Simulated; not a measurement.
# Og in [Rn] 5f14 6d10 7s2 7p6: an all-electron calculation

Aim: the levels, the sizes of the orbitals and the parts of the energy of neutral oganesson.

Method: Dirac Kohn-Sham, revPBE, spin-unpolarised, spherical densities, point nucleus. Code: a radial shooting solver on a logarithmic mesh, Libxc functionals.

## Step 1: The system

| Property | Result |
| --- | --- |
| element | oganesson (Z = 118) |
| charge | 0 |
| electrons | 118 |
| configuration | [Rn] 5f14 6d10 7s2 7p6 |

Outer shells as boxes (Hund's rule):

Og
```
[Rn] core
5f [↑↓][↑↓][↑↓][↑↓][↑↓][↑↓][↑↓]
6d [↑↓][↑↓][↑↓][↑↓][↑↓]
7s [↑↓]
7p [↑↓][↑↓][↑↓]
```

In the logs a row gives level, spin channel, occupation and eigenvalue; Etot, Ekin, Encl (electron-nucleus), Eh (Hartree) and Exc are energies, all in hartree; err is the last residual, it the number of iterations.

## Step 2: The run

The run's settings:

```text
Z 118
configuration [Rn] 5f14 6d10 7s2 7p6
relativity Dirac
functional pbe_r,pbe
spin unpolarised
j_filling energy
nucleus point
c 137.035999084
```

Run with:

```console
> python run_ks.py task.json out
```

The same process makes all the runs of this session.

The program printed:

```text
1s1/2   1   2.0000       -8263.85931273
2s1/2   1   2.0000       -1729.02741454
2p1/2   1   2.0000       -1674.04885892
2p3/2   1   4.0000       -1124.26095406
3s1/2   1   2.0000        -468.82562227
3p1/2   1   2.0000        -445.33487717
3p3/2   1   4.0000        -310.86821771
3d3/2   1   4.0000        -280.28715840
3d5/2   1   6.0000        -259.38121437
4s1/2   1   2.0000        -137.98083421
4p1/2   1   2.0000        -126.99582091
4p3/2   1   4.0000         -87.98005976
4d3/2   1   4.0000         -72.91250118
4d5/2   1   6.0000         -67.12129713
4f5/2   1   6.0000         -47.43961791
4f7/2   1   8.0000         -45.70674281
5s1/2   1   2.0000         -38.16635163
5p1/2   1   2.0000         -33.26731956
5p3/2   1   4.0000         -21.66028282
5d3/2   1   4.0000         -15.13203776
5d5/2   1   6.0000         -13.58771888
5f5/2   1   6.0000          -5.75179405
5f7/2   1   8.0000          -5.39289008
6s1/2   1   2.0000          -8.18026299
6p1/2   1   2.0000          -6.31050985
6p3/2   1   4.0000          -3.53569204
6d3/2   1   4.0000          -1.42961090
6d5/2   1   6.0000          -1.17542271
7s1/2   1   2.0000          -1.01929910
7p1/2   1   2.0000          -0.53946386
7p3/2   1   4.0000          -0.19842678
Etot -55200.06277051294
Ekin 88825.09757369154
Encl -162357.06251840325
Eh 19126.761588981957
Exc -794.8594147831856
err 1.2037949964905783e-09
it 15
```

Residual by iteration: 3.3e+01, 2.1e+01, 2.0e+00, 3.1e-01, 3.2e-02, 3.7e-03, 4.6e-04, 2.8e-04, 8.1e-05, 2.0e-05, 2.5e-07, 7.1e-08, 3.7e-08, 1.2e-09, 1.2e-09.

## Step 3: Shells

Radial moments (bohr):

```csv
level,occupation,energy (eV),<r>,outermost maximum (interpolated),90 % within,nodes
1s1/2,2,-224871,0.008648,0.00435,0.0168,0
2s1/2,2,-47049,0.03558,0.0306,0.0583,1
2p1/2,2,-45553,0.02723,0.0191,0.0487,0
2p3/2,4,-30593,0.04196,0.0325,0.0685,0
3s1/2,2,-12757.4,0.09574,0.0895,0.143,2
3p1/2,2,-12118.2,0.08837,0.0812,0.136,1
3p3/2,4,-8459.2,0.1147,0.107,0.173,1
3d3/2,4,-7627.0,0.09744,0.0804,0.152,0
3d5/2,6,-7058.1,0.1042,0.0864,0.161,0
4s1/2,2,-3754.6,0.2060,0.199,0.296,3
4p1/2,2,-3455.7,0.2020,0.194,0.294,2
4p3/2,4,-2394.1,0.2493,0.241,0.359,2
4d3/2,4,-1984.1,0.2401,0.227,0.354,1
4d5/2,6,-1826.5,0.2519,0.238,0.370,1
4f5/2,6,-1290.9,0.2307,0.193,0.350,0
4f7/2,8,-1243.7,0.2362,0.198,0.357,0
5s1/2,2,-1038.6,0.4045,0.395,0.569,4
5p1/2,2,-905.25,0.4103,0.398,0.582,3
5p3/2,4,-589.41,0.5001,0.483,0.707,3
5d3/2,4,-411.76,0.5224,0.495,0.750,2
5d5/2,6,-369.74,0.5470,0.518,0.785,2
6s1/2,2,-222.60,0.7990,0.764,1.12,5
6p1/2,2,-171.72,0.8432,0.797,1.19,4
5f5/2,6,-156.51,0.6066,0.542,0.902,1
5f7/2,8,-146.75,0.6206,0.553,0.923,1
6p3/2,4,-96.211,1.057,0.984,1.49,4
6d3/2,4,-38.902,1.264,1.12,1.83,3
6d5/2,6,-31.985,1.346,1.18,1.96,3
7s1/2,2,-27.737,1.788,1.61,2.55,6
7p1/2,2,-14.680,2.084,1.81,3.03,5
7p3/2,4,-5.399,2.981,2.46,4.45,5
```

Radial density 4πr²ρ:

```
r (bohr)  4πr²ρ (e/bohr)
0.000500           65.35
0.000809           98.61
 0.00131           142.1
 0.00209           189.5
 0.00339           226.7
 0.00547           230.3
 0.00884           199.2
  0.0143           189.6
  0.0229           233.5
  0.0370           222.2
  0.0598           216.4
  0.0967           233.9
   0.156           182.2
   0.251           155.3
   0.405           85.76
   0.654           56.76
    1.06           24.09
    1.71           9.217
    2.76           2.740
    4.43          0.4787
```

Radial Coulomb (F) and exchange (G) integrals, eV:

```
integral        shells   value
      F0  7p3/2, 7p3/2   8.260
      F2  7p3/2, 7p3/2   4.439
      F0  7p3/2, 7p1/2   9.478
      F2  7p3/2, 7p1/2   4.610
      G0  7p3/2, 7p1/2   6.817
      G2  7p3/2, 7p1/2   3.863
      F0  7p3/2, 7s1/2   9.836
      G1  7p3/2, 7s1/2   3.663
      F0  7p3/2, 6d5/2  10.252
      F2  7p3/2, 6d5/2   3.271
```

X-ray form factor f at sin θ/λ (1/Å): 0.05: 116.26, 0.15: 106.33, 0.25: 95.18, 0.4: 80.93, 0.6: 66.43, 1: 47.73, 1.5: 35.03.

## Step 4: What came out

| quantity | value |
| --- | --- |
| total energy | -55200.0628 hartree |
| exchange-correlation share of it | 1.44 % |
| −T/E | 1.6091 |
| highest occupied level | 7p3/2, -5.399 eV |
| most extended occupied level | 7p3/2, <r> = 2.98 bohr |
| radius at density 0.001 e/bohr³ | 4.86 bohr |
| maxima of the radial density | 5 |

**Reading.** The radial density shows 5 maxima for 7 occupied principal shells; where shells overlap, one shows as a shoulder or not at all. −T/E is 1.609: with relativity the kinetic term as defined here no longer equals −E. No measured value stands beside this run: past hassium the ground configuration itself is only predicted.

Cost: the run behind this took 0.31 s of wall time on one thread (processor not recorded).
